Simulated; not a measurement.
# SnSe: structure types compared, part 4 of 4

Which of 2 starting structures gives the lowest energy for SnSe? Each is relaxed alike.

DFT r2SCAN, scalar-relativistic, plane waves, PAW. Earlier steps stand in the parts before.

### Step 8. Variant: basis.precision f64, eigensolver.kind davidson

input.yaml reads:

```yaml
crystal:
  lattice:
    - [6.6095850563, 0.0, 0.0]
    - [-3.3047925282, 5.7240685672, 0.0]
    - [0.0, 0.0, 4.5127025285]
  atoms:
    - { symbol: Sn, position: [0.5, 0.0, 0.0] }
    - { symbol: Sn, position: [0.5, 0.5, 0.0] }
    - { symbol: Sn, position: [0.0, 0.5, 0.0] }
    - { symbol: Se, position: [0.0, 0.0, 0.0] }
    - { symbol: Se, position: [0.3333333333, 0.6666666667, 0.5] }
    - { symbol: Se, position: [0.6666666667, 0.3333333333, 0.5] }
basis:
  ecutwfc: 500
  precision: f64
kpoints:
  mp_grid: { grid: [6, 6, 8] }
hamiltonian:
  xc: r2scan
scf:
  occupations: { method: gaussian, width: 0.1 }
  eigensolver: { kind: davidson }
output:
  forces: true
  eigenvalues: true
  stress: true
```

Launch:

```console
dft run input.yaml --threads 1 --pin off --max-ram 3072MiB --backend cpu --events-out ev --progress --plain --runs-dir out
```

The program printed (excerpt; [...] marks lines left out):

```text
Warning: RAYON_NUM_THREADS=1 ignored (pool sized by the plan → 1); use --threads N
[...]
Pseudopotentials: kind: paw
Pseudopotential: Sn, paw, valence charge 14, recommended cutoff 500 eV (meta_gga), Sn.paw
Pseudopotential: Se, paw, valence charge 16, recommended cutoff 500 eV (meta_gga), Se.paw
Functional definition: r2SCAN
[...]
Crystal: 6 atoms, lattice volume = 170.732 Å³
[...]
  atom   3  Sn     0.00000000     0.00000000     0.00000000
  atom   4  Se    -0.00000000     0.00000000     0.00000000
  atom   5  Se     0.00000000     0.00000000     0.00000000
  atom   6  Se     0.00000000    -0.00000000     0.00000000
[...]
--- Stress (GPa, compression-positive) ---
        0.010901      -0.000000       0.000000
       -0.000000       0.010901       0.000000
        0.000000       0.000000       0.004788
  P = ⅓ Tr σ = 0.0089 GPa (0.089 kbar)
--- Band table (eV; the first three rows and the last of 35) ---
[...]
```

Run time: 86 s. Hardware: 1 thread of Arm Neoverse V2, shared host; peak memory 0.95 GiB.

```
    run     ending  energy change  pressure (GPa)  gap (eV)  force (eV/Å)  cycles     time
 step 7  converged              0             0.0      0.00          0.00       -  4.5 min
variant  converged   0.0 meV/atom             0.0      0.00          0.00      10     86 s
```

With the changed arithmetic precision and solver the energy agrees within 0.5 meV/atom.

### Step 9. What came out

The summary covers parts 1 to 4.

Formation energies count from the elements, computed with the same settings in runs not shown here.

| candidate | start | space group at the end | atoms | volume (Å³/atom) | energy above the lowest (meV/atom) | gap on the mesh (eV) | formation energy (eV/atom) |
| --- | --- | --- | --- | --- | --- | --- | --- |
| A | nickel arsenide type (P6_3/mmc, No. 194) | P6_3/mmc | 4 | 27.72 | 0.0 | 0.00 | -0.336 |
| B | CoSn type (P6/mmm, No. 191) | P6/mmm | 6 | 28.46 | 271.5 | 0.00 | -0.064 |

What this shows: The lowest is A, in P6_3/mmc; B follows 271 meV/atom higher. The ranking holds among these candidates alone. With -0.34 eV/atom the lowest lies under the elements, which doesn't yet make it stable against other compounds of them.
